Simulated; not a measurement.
# InHO2: a trial structure relaxed

Aim: relax InHO2 from this start, NaLi2N type (P6/mmm, No. 191), and see where it ends.


Program: an electronic-structure code. Level of theory: DFT PBEsol, scalar-relativistic, plane waves, PAW. These are calculated values, not measurements.

2 further runs of the same task are left out: 2 set aside as unsound or not needed.

## (1) The structure to begin with

Symmetry: P6/mmm, No. 191, hexagonal system. The conventional cell has a = 3.297 Å, b = 3.297 Å, c = 4.156 Å, α = 90.00°, β = 90.00°, γ = 120.00°. In (site symmetry 6/mmm) is surrounded by 2 H at 2.08 Å. Around H (site symmetry 6/mmm) lie 6 O at 1.90 Å and 2 In at 2.08 Å. O (site symmetry -6m2) has 3 O at 1.90 Å and 3 H at 1.90 Å as nearest neighbours.

As a file:

```cif
data_structure
_symmetry_space_group_name_H-M 'P 1'
_symmetry_Int_Tables_number 1
_cell_length_a 3.2974
_cell_length_b 3.2974
_cell_length_c 4.1557
_cell_angle_alpha 90.000
_cell_angle_beta 90.000
_cell_angle_gamma 120.000
_cell_volume 39.13
loop_
_atom_site_label
_atom_site_type_symbol
_atom_site_fract_x
_atom_site_fract_y
_atom_site_fract_z
_atom_site_occupancy
In1 In 0.00000 0.00000 0.50000 1
H1 H 0.00000 0.00000 0.00000 1
O1 O 0.33333 0.66667 0.00000 1
O2 O 0.66667 0.33333 0.00000 1
```

This is candidate A: NaLi2N type (P6/mmm, No. 191).

## (2) A first look at the start (candidate A)

input.yaml reads:

```yaml
crystal:
  lattice:
    - [3.2974495501, 0.0, 0.0]
    - [-1.648724775, 2.855675078, 0.0]
    - [0.0, 0.0, 4.1556911867]
  atoms:
    - { symbol: In, position: [0.0, 0.0, 0.5] }
    - { symbol: H, position: [0.0, 0.0, 0.0] }
    - { symbol: O, position: [0.3333333333, 0.6666666667, 0.0] }
    - { symbol: O, position: [0.6666666667, 0.3333333333, 0.0] }
basis:
  ecutwfc: 420
kpoints:
  mp_grid: { grid: [6, 6, 4] }
hamiltonian:
  xc: pbesol
scf:
  occupations: { method: gaussian, width: 0.1 }
  lower_state_search: "off"
output:
  forces: true
  stress: true
  eigenvalues: true
```

The run is started by

```
$ dft run input.yaml --threads 1 --pin off --max-ram 2560MiB --backend cpu --events-out ev --progress --plain --runs-dir out
```

Log, shortened:

```text
[...]
SCF converged after 6 iterations
Free energy (F): -6654.261462 eV
[...]
E sigma→0 (E₀):  -6654.255572 eV
Entropy (-TS):   -0.011779 eV (-2.945 meV/atom)
Fermi energy:    9.527928 eV
[...]
--- Forces (eV/Å), atoms counted from 1 ---
  atom   1  In    -0.00000000     0.00000000     0.00000000
  atom   2  H      0.00000000    -0.00000000     0.00000000
  atom   3  O      0.00000000     0.00000000     0.00000000
  atom   4  O     -0.00000000    -0.00000000     0.00000000
[...]
--- Stress (GPa, compression-positive) ---
       12.926525       0.000000       0.000000
        0.000000      12.926525       0.000000
        0.000000       0.000000      16.587170
  P = ⅓ Tr σ = 14.1467 GPa (141.467 kbar)
--- Band table (eV; the first three rows and the last of 21) ---
  k-point 0: bands = ["-11.5540", "-4.7422", "-4.3567", "-4.1684", "-4.1684", "-3.9498", "-3.9498", "3.6492", "3.6558", "4.3169", "4.3169", "8.8425", "8.8425", "9.1007", "10.5115", "16.5312", "20.8997"]
[...]
```

It took 1 s on 1 thread of Arm Neoverse V2, shared host; peak memory 0.28 GiB.

The probe gives pressure 14.1 GPa, largest force 0.00 eV/Å, gap on this mesh none (metal). Stress or forces are large, so a loose relaxation on a coarse mesh comes first.

[end of part 1 of 4]
